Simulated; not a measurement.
# Si3As2: what a guessed cell relaxes into

Where does this trial cell of Si3As2 go when cell and atoms are let free?

Method: DFT PBE, scalar-relativistic, plane waves, PAW.

**1. The system as given**

It takes space group Cmmm (No. 65, orthorhombic). Conventional cell: a = 4.327 Å, b = 7.606 Å, c = 5.425 Å, α = 90.00°, β = 90.00°, γ = 90.00°. Si (site symmetry 2/m) is surrounded by 2 Si at 2.16 Å and 2 As at 2.19 Å. Around Si (site symmetry mmm) lie 2 As at 2.16 Å. As (site symmetry mmm) has 2 Si at 2.16 Å as nearest neighbours. As (site symmetry mmm) has 4 Si at 2.19 Å as nearest neighbours.

Coordinates:

```cif
data_structure
_symmetry_space_group_name_H-M 'P 1'
_symmetry_Int_Tables_number 1
_cell_length_a 4.3753
_cell_length_b 4.3753
_cell_length_c 5.4250
_cell_angle_alpha 90.000
_cell_angle_beta 90.000
_cell_angle_gamma 120.732
_cell_volume 89.27
loop_
_atom_site_label
_atom_site_type_symbol
_atom_site_fract_x
_atom_site_fract_y
_atom_site_fract_z
_atom_site_occupancy
Si1 Si 0.00000 0.50000 0.50000 1
Si2 Si 0.50000 0.00000 0.50000 1
Si3 Si 0.50000 0.50000 0.00000 1
As1 As 0.00000 0.00000 0.00000 1
As2 As 0.00000 0.00000 0.50000 1
```

Recipe of the guess: random cell by space group and Wyckoff sites (Cmmm, No. 65). The dimensions are guesses.

**2. The guess as it stands, on a coarse mesh**

input.yaml reads:

```yaml
crystal:
  lattice:
    - [2.16341824, -3.80303767, 0.0]
    - [2.16341824, 3.80303767, 0.0]
    - [0.0, 0.0, 5.42499214]
  atoms:
    - { symbol: Si, position: [0.0, 0.5, 0.5] }
    - { symbol: Si, position: [0.5, 0.0, 0.5] }
    - { symbol: Si, position: [0.5, 0.5, 0.0] }
    - { symbol: As, position: [0.0, 0.0, 0.0] }
    - { symbol: As, position: [0.0, 0.0, 0.5] }
basis:
  ecutwfc: 420
kpoints:
  mp_grid: { grid: [4, 4, 4] }
hamiltonian:
  xc: pbe
scf:
  occupations: { method: gaussian, width: 0.1 }
  lower_state_search: "off"
output:
  forces: true
  stress: true
  eigenvalues: true
```

Launch:

```
$ dft run input.yaml --threads 1 --pin off --max-ram 2560MiB --backend cpu --events-out ev --progress --plain --runs-dir out
```

Output, cut to the lines that bear on the results:

```text
Warning: RAYON_NUM_THREADS=1 ignored (pool sized by the plan → 1); use --threads N
[...]
Pseudopotentials: kind: paw
Pseudopotential: Si, paw, valence charge 4, recommended cutoff 420 eV (normal), Si.paw
Pseudopotential: As, paw, valence charge 15, recommended cutoff 420 eV (normal), As.paw
Functional definition: PBE
[...]
Crystal: 5 atoms, lattice volume = 89.269 Å³
Basis set: ecut = 420 eV, 1757 PW (Γ), exchange–correlation on 60×60×80 points (8 copies of the dense FFT grid, shifted against one another)
Bands: 26, of which v1, the nominal top of the filled ones, is band 21 counted from 1 (20 counted from 0)
Symmetry: 8 space group operations
Space group: Cmmm (ITA 65), of the structure as read, at distance tolerance 4.5e-5 Å
k-points: 21 of 64
[...]
SCF iter   1: F=—  HF=-11612.491149 eV  |F-HF|=—  |Δ(HF+E_count)|=         —  Δρ=4.83e-3  dr2=3.31e-2  ethr=1.77e-3  ⟨swp⟩=7.0  Hψ=2720  notcnv=0
[...]
SCF iter   8: F=-11612.484705 eV  HF=-11612.484705 eV  |F-HF|=3.08e-9  |Δ(HF+E_count)|=   1.57e-7  Δρ=5.10e-6  dr2=3.60e-8  ethr=2.38e-10  ⟨swp⟩=6.8  Hψ=2354  notcnv=0
[...]
SCF converged after 8 iterations
Free energy (F): -11612.484705 eV
[...]
E sigma→0 (E₀):  -11612.479909 eV
Entropy (-TS):   -0.009593 eV (-1.919 meV/atom)
Fermi energy:    9.947279 eV
[...]
--- Forces (eV/Å), atoms counted from 1 ---
  atom   1  Si     0.00000000     0.00000000     0.00000000
  atom   2  Si    -0.00000000     0.00000000     0.00000000
  atom   3  Si     0.00000000     0.00000000     0.00000000
  atom   4  As     0.00000000     0.00000000     0.00000000
  atom   5  As    -0.00000000     0.00000000     0.00000000
[...]
--- Stress (GPa, compression-positive) ---
       54.274904       0.000000      -0.000000
        0.000000      38.035985       0.000000
       -0.000000       0.000000       1.004902
  P = ⅓ Tr σ = 31.1053 GPa (311.053 kbar)
--- Band table (eV; the first three rows and the last of 21) ---
  k-point 0: bands = ["-26.5365", "-26.4860", "-26.4598", "-26.3969", "-26.3805", "-26.1186", "-26.0780", "-26.0294", "-26.0169", "-26.0152", "-5.8836", "-2.3669", "1.7404", "2.5453", "3.9843", "3.9885", "6.4438", "6.5333", "7.0791", "7.2380", "8.8599", "10.3062", "11.5154", "12.1593", [...]
[...]
```

It took 3.8 s on 1 thread of Intel Xeon at 2.70GHz, shared host; peak memory 0.37 GiB.

From the probe: pressure 31.1 GPa, largest force 0.00 eV/Å, gap on this mesh none (metal). A guess like this is first relaxed loosely on the coarse mesh.

**3. A loose first relaxation**

Edit input.yaml of step 2 so:

```diff
@@ -24 +24,6 @@
   eigenvalues: true
+relax:
+  adjacent_minimum: "off"
+  f_tol: 0.04
+  max_steps: 70
+  cell: { stress_tol: 0.4 }
```

Launch:

```
$ dft run input.yaml --threads 1 --pin off --max-ram 2560MiB --backend cpu --events-out ev --progress --plain --runs-dir out
```

Output:

```text
Warning: RAYON_NUM_THREADS=1 ignored (pool sized by the plan → 1); use --threads N
Engine: dft, x86_64-unknown-linux-gnu
[... 4 set-up lines as earlier in the session ...]
  parameter kappa = 0.804
  parameter beta = 0.06672455060314922
  exchange = pbe_x(kappa = kappa, mu = beta*pi^2/3)
  correlation = pbe_c(beta = beta)
Crystal: 5 atoms, lattice volume = 89.269 Å³
Basis set: ecut = 420 eV, 1757 PW (Γ), exchange–correlation on 60×60×80 points (8 copies of the dense FFT grid, shifted against one another)
Bands: 26, of which v1, the nominal top of the filled ones, is band 21 counted from 1 (20 counted from 0)
[... 2 set-up lines as earlier in the session ...]
k-points: 21 of 64
Non-local potential: Si, projectors of the file, l = 0: 2, l = 1: 2, l = 2: 2
Non-local potential: As, projectors of the file, l = 0: 2, l = 1: 2, l = 2: 3, l = 3: 1
PAW form: soft (Blöchl's): semilocal exchange-correlation on the pseudo side does not see the compensation charge
PAW one-centre angular grid: Si, 110 points (default); XC on 64 Gauss nodes
PAW one-centre angular grid: As, 590 points (default); XC on 64 Gauss nodes
Initial density: superposition of atomic densities (neutral atoms: chi_scale 0, normalization atom), corrected by the library's trained network
Initial wavefunctions: pseudopotential atomic-orbital guess
Functional: x = pbe(κ = 0.804, μ = 0.2195149727645171), c = pbe(β = 0.06672455060314922)
SCF iter   1: F=—  HF=-11612.491149 eV  |F-HF|=—  |Δ(HF+E_count)|=         —  Δρ=4.83e-3  dr2=3.31e-2  ethr=1.77e-3  ⟨swp⟩=7.0  Hψ=2720  notcnv=0
preconditioner: auto → Kerker (q_TF=auto, 2.406 Å⁻¹)  [metal: Δε(μ)=0.064 eV  Ē_g=8.460 eV  σ=0.100 eV  W_gap=0.35  n_scr=22 (ndim 8)  ℏωp=18.4 eV  f_vac=0.000  D(μ)=1.88/eV (n_scr^D=8)]
SCF iter   2: F=—  HF=-11612.485948 eV  |F-HF|=—  |Δ(HF+E_count)|=   5.20e-3  Δρ=2.87e-3  dr2=1.18e-2  ethr=7.87e-5  ⟨swp⟩=1.1  Hψ=716  notcnv=0
SCF iter   3: F=—  HF=-11612.484806 eV  |F-HF|=—  |Δ(HF+E_count)|=   1.14e-3  Δρ=7.35e-4  dr2=9.32e-4  ethr=2.80e-5  ⟨swp⟩=2.4  Hψ=857  notcnv=0
SCF iter   4: F=—  HF=-11612.484647 eV  |F-HF|=—  |Δ(HF+E_count)|=   1.59e-4  Δρ=3.77e-4  dr2=1.85e-4  ethr=2.22e-6  ⟨swp⟩=2.0  Hψ=973  notcnv=0
SCF iter   5: F=—  HF=-11612.484670 eV  |F-HF|=—  |Δ(HF+E_count)|=   2.30e-5  Δρ=8.34e-5  dr2=1.07e-5  ethr=4.41e-7  ⟨swp⟩=2.1  Hψ=767  notcnv=0
SCF iter   6: F=—  HF=-11612.484705 eV  |F-HF|=—  |Δ(HF+E_count)|=   3.49e-5  Δρ=3.29e-5  dr2=1.15e-6  ethr=2.56e-8  ⟨swp⟩=2.0  Hψ=862  notcnv=0
SCF iter   7: F=—  HF=-11612.484705 eV  |F-HF|=—  |Δ(HF+E_count)|=   3.82e-7  Δρ=1.16e-5  dr2=1.64e-7  ethr=2.74e-9  ⟨swp⟩=2.0  Hψ=970  notcnv=0
SCF iter   8: F=-11612.484705 eV  HF=-11612.484705 eV  |F-HF|=3.05e-9  |Δ(HF+E_count)|=   1.57e-7  Δρ=5.10e-6  dr2=3.60e-8  ethr=2.38e-10  ⟨swp⟩=6.8  Hψ=2354  notcnv=0
SCF 1 converged in 8 iterations: F = -11612.484705 eV  dr2 = 3.60e-8
relax step   1: F+E_penalty+E_count = -11612.48470507 eV  Δ(F+E_penalty+E_count) = +0.000e0 eV  max|allowed force component| = 1.104e-30 eV/Å  Δτ_max = 0.0000 Å  P = +31.105 GPa  Ω = 89.269 Å³  (8 SCF iters, dr2 threshold 1.00e-7 eV, accepted)
Crystal: 5 atoms, lattice volume = 98.583 Å³
Basis set: ecut = 420 eV, 1909 PW (Γ), exchange–correlation on 60×60×80 points (8 copies of the dense FFT grid, shifted against one another)
Initial density: handed on by an earlier stage of this run
Initial wavefunctions: those handed on with the density
iter 1 solved again at ethr=6.55e-4 eV; its pass at ethr=3.10e-3 eV (dr2=2.75e-1 eV) is discarded
SCF iter   1: F=—  HF=-11614.423942 eV  |F-HF|=—  |Δ(HF+E_count)|=         —  Δρ=9.66e-3  dr2=2.76e-1  ethr=6.55e-4  ⟨swp⟩=1.0  Hψ=3457  notcnv=0
preconditioner: auto → Kerker (q_TF=auto, 2.367 Å⁻¹)  [metal: Δε(μ)=0.044 eV  Ē_g=7.904 eV  σ=0.100 eV  W_gap=0.23  n_scr=22 (ndim 8)  ℏωp=17.5 eV  f_vac=0.000  D(μ)=3.32/eV (n_scr^D=22)]
SCF iter   2: F=—  HF=-11614.376624 eV  |F-HF|=—  |Δ(HF+E_count)|=   4.73e-2  Δρ=5.03e-3  dr2=6.04e-2  ethr=6.55e-4  ⟨swp⟩=1.3  Hψ=557  notcnv=0
SCF iter   3: F=—  HF=-11614.364398 eV  |F-HF|=—  |Δ(HF+E_count)|=   1.22e-2  Δρ=1.08e-3  dr2=1.39e-3  ethr=1.44e-4  ⟨swp⟩=2.1  Hψ=769  notcnv=0
SCF iter   4: F=—  HF=-11614.364375 eV  |F-HF|=—  |Δ(HF+E_count)|=   2.34e-5  Δρ=4.65e-4  dr2=2.80e-4  ethr=3.31e-6  ⟨swp⟩=2.0  Hψ=1062  notcnv=0
SCF iter   5: F=—  HF=-11614.364275 eV  |F-HF|=—  |Δ(HF+E_count)|=   1.00e-4  Δρ=2.11e-4  dr2=6.15e-5  ethr=6.67e-7  ⟨swp⟩=2.0  Hψ=971  notcnv=0
SCF iter   6: F=—  HF=-11614.364301 eV  |F-HF|=—  |Δ(HF+E_count)|=   2.66e-5  Δρ=6.38e-5  dr2=7.09e-6  ethr=1.47e-7  ⟨swp⟩=2.0  Hψ=933  notcnv=0
SCF iter   7: F=—  HF=-11614.364302 eV  |F-HF|=—  |Δ(HF+E_count)|=   4.65e-7  Δρ=2.10e-5  dr2=6.64e-7  ethr=1.69e-8  ⟨swp⟩=2.0  Hψ=977  notcnv=0
SCF iter   8: F=-11614.364301 eV  HF=-11614.364301 eV  |F-HF|=1.64e-8  |Δ(HF+E_count)|=   6.01e-7  Δρ=1.21e-5  dr2=2.41e-7  ethr=1.19e-9  ⟨swp⟩=7.5  Hψ=2651  notcnv=0
SCF 2 converged in 8 iterations: F = -11614.364301 eV  dr2 = 2.41e-7
relax step   2: F+E_penalty+E_count = -11614.36430098 eV  Δ(F+E_penalty+E_count) = -1.880e0 eV  max|allowed force component| = 5.522e-31 eV/Å  Δτ_max = 0.0000 Å  P = +14.992 GPa  Ω = 98.583 Å³  energy of the carried Pulay correction = -1.644e-3 eV  (8 SCF iters, dr2 threshold 5.00e-7 eV, accepted)
Crystal: 5 atoms, lattice volume = 105.327 Å³
Basis set: ecut = 420 eV, 2025 PW (Γ), exchange–correlation on 60×60×80 points (8 copies of the dense FFT grid, shifted against one another)
iter 1 solved again at ethr=1.11e-4 eV; its pass at ethr=3.10e-3 eV (dr2=4.65e-2 eV) is discarded
SCF iter   1: F=—  HF=-11615.171284 eV  |F-HF|=—  |Δ(HF+E_count)|=         —  Δρ=5.19e-3  dr2=4.77e-2  ethr=1.11e-4  ⟨swp⟩=1.3  Hψ=3487  notcnv=0
preconditioner: auto → Resta (q_TF=auto, 2.341 Å⁻¹)  ε∞=6.1  [insulator: Δε(μ)=0.183 eV  Ē_g=7.548 eV  σ=0.100 eV  W_gap=0.59  n_scr=22 (ndim 8)  ℏωp=17.0 eV  f_vac=0.000  D(μ)=2.74/eV (n_scr^D=20)  ε∞_Penn≈6.1]
SCF iter   2: F=—  HF=-11615.158997 eV  |F-HF|=—  |Δ(HF+E_count)|=   1.23e-2  Δρ=2.81e-3  dr2=1.13e-2  ethr=1.11e-4  ⟨swp⟩=1.1  Hψ=548  notcnv=0
SCF iter   3: F=—  HF=-11615.155955 eV  |F-HF|=—  |Δ(HF+E_count)|=   3.04e-3  Δρ=4.04e-4  dr2=1.92e-4  ethr=2.70e-5  ⟨swp⟩=2.0  Hψ=771  notcnv=0
SCF iter   4: F=—  HF=-11615.155994 eV  |F-HF|=—  |Δ(HF+E_count)|=   3.93e-5  Δρ=1.41e-4  dr2=2.65e-5  ethr=4.58e-7  ⟨swp⟩=2.0  Hψ=984  notcnv=0
SCF iter   5: F=—  HF=-11615.155989 eV  |F-HF|=—  |Δ(HF+E_count)|=   4.81e-6  Δρ=7.32e-5  dr2=7.12e-6  ethr=6.30e-8  ⟨swp⟩=2.0  Hψ=972  notcnv=0
SCF iter   6: F=—  HF=-11615.155994 eV  |F-HF|=—  |Δ(HF+E_count)|=   4.81e-6  Δρ=2.20e-5  dr2=7.30e-7  ethr=1.70e-8  ⟨swp⟩=2.0  Hψ=983  notcnv=0
SCF iter   7: F=-11615.155994 eV  HF=-11615.155994 eV  |F-HF|=2.04e-9  |Δ(HF+E_count)|=   4.62e-7  Δρ=5.43e-6  dr2=4.69e-8  ethr=1.19e-9  ⟨swp⟩=7.0  Hψ=2648  notcnv=0
SCF 3 converged in 7 iterations: F = -11615.155994 eV  dr2 = 4.69e-8
relax step   3: F+E_penalty+E_count = -11615.15599431 eV  Δ(F+E_penalty+E_count) = -7.917e-1 eV  max|allowed force component| = 8.086e-31 eV/Å  Δτ_max = 0.0000 Å  P = +6.739 GPa  Ω = 105.327 Å³  energy of the carried Pulay correction = -2.762e-3 eV  (7 SCF iters, dr2 threshold 5.00e-7 eV, accepted)
[... 12 lines left out ...]
relax step   4: F+E_penalty+E_count = -11615.40414324 eV  Δ(F+E_penalty+E_count) = -2.481e-1 eV  max|allowed force component| = 6.163e-31 eV/Å  Δτ_max = 0.0000 Å  P = +1.352 GPa  Ω = 110.528 Å³  energy of the carried Pulay correction = -3.598e-3 eV  (7 SCF iters, dr2 threshold 5.00e-7 eV, accepted)
[... 11 lines left out ...]
relax step   5: F+E_penalty+E_count = -11615.41572300 eV  Δ(F+E_penalty+E_count) = -1.158e-2 eV  max|allowed force component| = 3.944e-31 eV/Å  Δτ_max = 0.0000 Å  P = -0.000 GPa  Ω = 113.628 Å³  energy of the carried Pulay correction = -4.030e-3 eV  (6 SCF iters, dr2 threshold 5.00e-7 eV, accepted)
[... 9 lines left out ...]
relax step   6: F+E_penalty+E_count = -11615.41730407 eV  Δ(F+E_penalty+E_count) = -1.581e-3 eV  max|allowed force component| = 2.229e-30 eV/Å  Δτ_max = 0.0000 Å  P = +0.013 GPa  Ω = 113.494 Å³  energy of the carried Pulay correction = -4.012e-3 eV  (4 SCF iters, dr2 threshold 5.00e-7 eV, accepted)
[... 9 lines left out ...]
relax step   7: F+E_penalty+E_count = -11615.44105633 eV  Δ(F+E_penalty+E_count) = -2.375e-2 eV  max|allowed force component| = 5.241e-30 eV/Å  Δτ_max = 0.0000 Å  P = +0.292 GPa  Ω = 113.494 Å³  stress off target by 4.61e-1 GPa  SCF on the basis re-selected at this cell (its energy is not comparable with the rows above)  (5 SCF iters)
[... 10 lines left out ...]
relax step   8: F+E_penalty+E_count = -11615.44166627 eV  Δ(F+E_penalty+E_count) = -6.099e-4 eV  max|allowed force component| = 1.420e-30 eV/Å  Δτ_max = 0.0000 Å  P = +0.011 GPa  Ω = 114.030 Å³  energy of the carried Pulay correction = -5.924e-5 eV  (4 SCF iters, dr2 threshold 5.00e-7 eV, accepted)
iter 1 solved again at ethr=1.08e-7 eV; its pass at ethr=3.10e-3 eV (dr2=4.54e-5 eV) is discarded
SCF iter   1: F=—  HF=-11615.441724 eV  |F-HF|=—  |Δ(HF+E_count)|=         —  Δρ=1.12e-5  dr2=1.51e-7  ethr=1.08e-7  ⟨swp⟩=3.0  Hψ=3909  notcnv=0
preconditioner: auto → Resta (q_TF=auto, 2.310 Å⁻¹)  ε∞=6.2  [insulator: Δε(μ)=0.129 eV  Ē_g=7.180 eV  σ=0.100 eV  W_gap=0.64  n_scr=22 (ndim 8)  ℏωp=16.3 eV  f_vac=0.000  D(μ)=2.42/eV (n_scr^D=20)  ε∞_Penn≈6.2]
SCF iter   2: F=—  HF=-11615.441722 eV  |F-HF|=—  |Δ(HF+E_count)|=   1.82e-6  Δρ=6.49e-6  dr2=5.13e-8  ethr=3.60e-10  ⟨swp⟩=2.0  Hψ=986  notcnv=0
SCF iter   3: F=—  HF=-11615.441722 eV  |F-HF|=—  |Δ(HF+E_count)|=   6.65e-8  Δρ=3.14e-6  dr2=1.43e-8  ethr=1.22e-10  ⟨swp⟩=2.0  Hψ=748  notcnv=0
SCF iter   4: F=-11615.441722 eV  HF=-11615.441722 eV  |F-HF|=1.05e-9  |Δ(HF+E_count)|=   1.04e-8  Δρ=5.80e-7  dr2=4.81e-10  ethr=7.62e-12  ⟨swp⟩=3.5  Hψ=2201  notcnv=0
SCF 9 converged in 4 iterations: F = -11615.441722 eV  dr2 = 4.81e-10
relax step   9: F+E_penalty+E_count = -11615.44172187 eV  Δ(F+E_penalty+E_count) = -5.560e-5 eV  max|allowed force component| = 1.459e-30 eV/Å  Δτ_max = 0.0000 Å  P = +0.011 GPa  Ω = 114.030 Å³  stress off target by 1.65e-2 GPa  SCF on the basis re-selected at this cell (its energy is not comparable with the rows above)  (4 SCF iters)
basis re-selected at this cell: Δ(F+E_penalty+E_count) = -5.560e-5 eV, ΔP = -0.000 GPa vs the last step (what re-selecting the basis moved, of the pressure what is left beyond the Pulay correction that the steps carried, after the strain that the cell walked since its last selection, with what the two solves' SCF thresholds leave and, on support functions, any second-order correction that the steps lacked; it is no measure of the basis error at this ecutwfc). This SCF's stress stands 1.65e-2 GPa from its target on what of the cell is left free (relax.cell.stress_tol is 4.00e-1 GPa) and its largest allowed force component is 1.46e-30 eV/Å (relax.f_tol is 4.00e-2 eV/Å): within both
SCF converged after 4 iterations
Free energy (F): -11615.441722 eV
Harris-Foulkes:  -11615.441722 eV  (|F-HF|=1.05e-9)
Internal energy: -11615.429622 eV  (E = F + TS)
E sigma→0 (E₀):  -11615.435672 eV
Entropy (-TS):   -0.012100 eV (-2.420 meV/atom)
Fermi energy:    6.814215 eV
--- Per-component energies (eV) ---
  E_band       = -546.854250
  E_kinetic    = 317.986261
  E_local      = -4749.876562  (includes V_loc(G=0)·N_el)
  E_nonlocal   = -1263.286630
  E_hartree    = 2491.258241
  E_xc         = -320.949968
  E_vxc        = -294.315938  (∫ρ·V_xc dr)
  E_paw        = -5205.554065  (= ΣΔE_a)
  E_vpaw       = 460.121604  (= ΣTr[D̂ρ^β])
  E_aug_tail   = 0.000037  (compensation charges beyond the density's cutoff)
  E_ewald      = -2885.006935
  E_smearing   = -0.012100  (= −TS)
  E_closure    = 0.000000  (closes the sum)
  Σ components = -11615.441722   (vs F -11615.441722, Δ=0.00e0)
--- Forces (eV/Å), atoms counted from 1 ---
  atom   1  Si     0.00000000     0.00000000     0.00000000
  atom   2  Si     0.00000000     0.00000000     0.00000000
  atom   3  Si     0.00000000    -0.00000000     0.00000000
  atom   4  As    -0.00000000     0.00000000     0.00000000
  atom   5  As     0.00000000     0.00000000     0.00000000
  max |Σ_I F_I| component: 7.40e-31 eV/Å
--- Stress (GPa, compression-positive) ---
        0.006551       0.000000      -0.000000
        0.000000       0.016452       0.000000
       -0.000000       0.000000       0.009282
  P = ⅓ Tr σ = 0.0108 GPa (0.108 kbar)
--- Band table (eV; the first three rows and the last of 21) ---
  k-point 0: bands = ["-29.2352", "-29.2151", "-29.1938", "-29.1731", "-29.1646", "-28.7442", "-28.7331", "-28.7261", "-28.7123", "-28.7047", "-6.8784", "-3.5307", "0.4085", "0.4140", "1.0989", "2.0032", "2.6570", "2.9441", "4.2841", "4.4204", "6.5150", "6.8957", "8.8326", "8.8949", "9.5585", "9.8263"]
  k-point 1: bands = ["-29.2338", "-29.2149", "-29.1938", "-29.1728", "-29.1639", "-28.7461", "-28.7333", "-28.7263", "-28.7125", "-28.7047", "-6.6822", "-4.1731", "0.4568", "0.5246", "2.1111", "2.2391", "2.5911", "2.9825", "3.9243", "4.4162", "6.0384", "7.0831", "7.4735", "8.3447", "9.0087", "10.5529"]
  k-point 2: bands = ["-29.2325", "-29.2147", "-29.1938", "-29.1726", "-29.1631", "-28.7481", "-28.7336", "-28.7265", "-28.7127", "-28.7047", "-6.3972", "-4.7999", "0.5014", "0.7242", "1.9412", "2.7202", "3.0223", "3.2187", "4.4894", "4.6067", "5.3716", "5.5845", "7.9319", "8.2197", "8.3888", "8.6166"]
  k-point 20: bands = ["-29.2321", "-29.2148", "-29.1933", "-29.1726", "-29.1631", "-28.7481", "-28.7336", "-28.7265", "-28.7126", "-28.7046", "-5.4069", "-4.5572", "-3.3972", "1.0723", "1.7506", "2.4232", "2.6092", "2.8232", "6.1622", "6.2495", "7.5352", "7.9348", "8.1119", "8.7298", "9.2327", "9.6646"]
--- Relaxed structure (7 steps of the walk, 7 accepted, 2 SCFs on fresh bases) ---
  F+E_penalty+E_count = -11615.44172187 eV   max|allowed force component| = 1.459e-30 eV/Å   (the final SCF, on the basis selected at the relaxed cell)
  cell:  # Å, volume = 114.0300 Å³
    - [2.4950434016496366, -4.200159767427232, -2.2651257652693094e-17]
    - [2.4950434016496366, 4.200159767427232, 2.26512576526931e-17]
    - [9.818733704364851e-33, 3.231177426832453e-17, 5.440578937605242]
  atoms:
    - { symbol: Si, position: [1.923246736880487e-18, 0.5, 0.5] }
    - { symbol: Si, position: [0.5, -1.9232467368804884e-18, 0.5] }
    - { symbol: Si, position: [0.5, 0.5, 1.8030214223168844e-34] }
    - { symbol: As, position: [-1.9544173206743501e-35, -5.083927526973594e-35, 3.7092061506874214e-68] }
    - { symbol: As, position: [0.0, 0.0, 0.5] }
```

It took 42 s on 1 thread of Intel Xeon at 2.70GHz, shared host; peak memory 0.41 GiB.

Relaxation path:

```
step  energy from step 1 (eV/cell)  largest force component (eV/Å)  pressure (GPa)  volume (Å³)
   1                        0.0000                          0.0000           31.11        89.27
   2                       -1.8796                          0.0000           14.99        98.58
   3                       -2.6713                          0.0000            6.74       105.33
   4                       -2.9194                          0.0000            1.35       110.53
   5                       -2.9310                          0.0000            0.00       113.63
   6                       -2.9326                          0.0000            0.01       113.49
   7                       -2.9564                          0.0000            0.29       113.49
   8                       -2.9570                          0.0000            0.01       114.03
   9                       -2.9570                          0.0000            0.01       114.03
```

Step 1 is the start. Steps 7, 9 each repeat the geometry before them on a plane-wave basis chosen anew, so the energy can jump there without any move.

Lengths and angles in the start's conventional setting:

|  | before | after | change |
| --- | --- | --- | --- |
| a (Å) | 4.327 | 4.990 | +15.3 % |
| b (Å) | 7.606 | 8.400 | +10.4 % |
| c (Å) | 5.425 | 5.441 | +0.3 % |
| volume (Å³/atom) | 17.85 | 22.81 | +27.7 % |
| shortest distance (Å) | 2.163 | 2.443 | +12.9 % |
| space group (0.01 Å) | Cmmm | Cmmm | same |

The run keeps the 8 symmetry operations of the start, so it could not have lowered the symmetry.

[end of part 1 of 2]
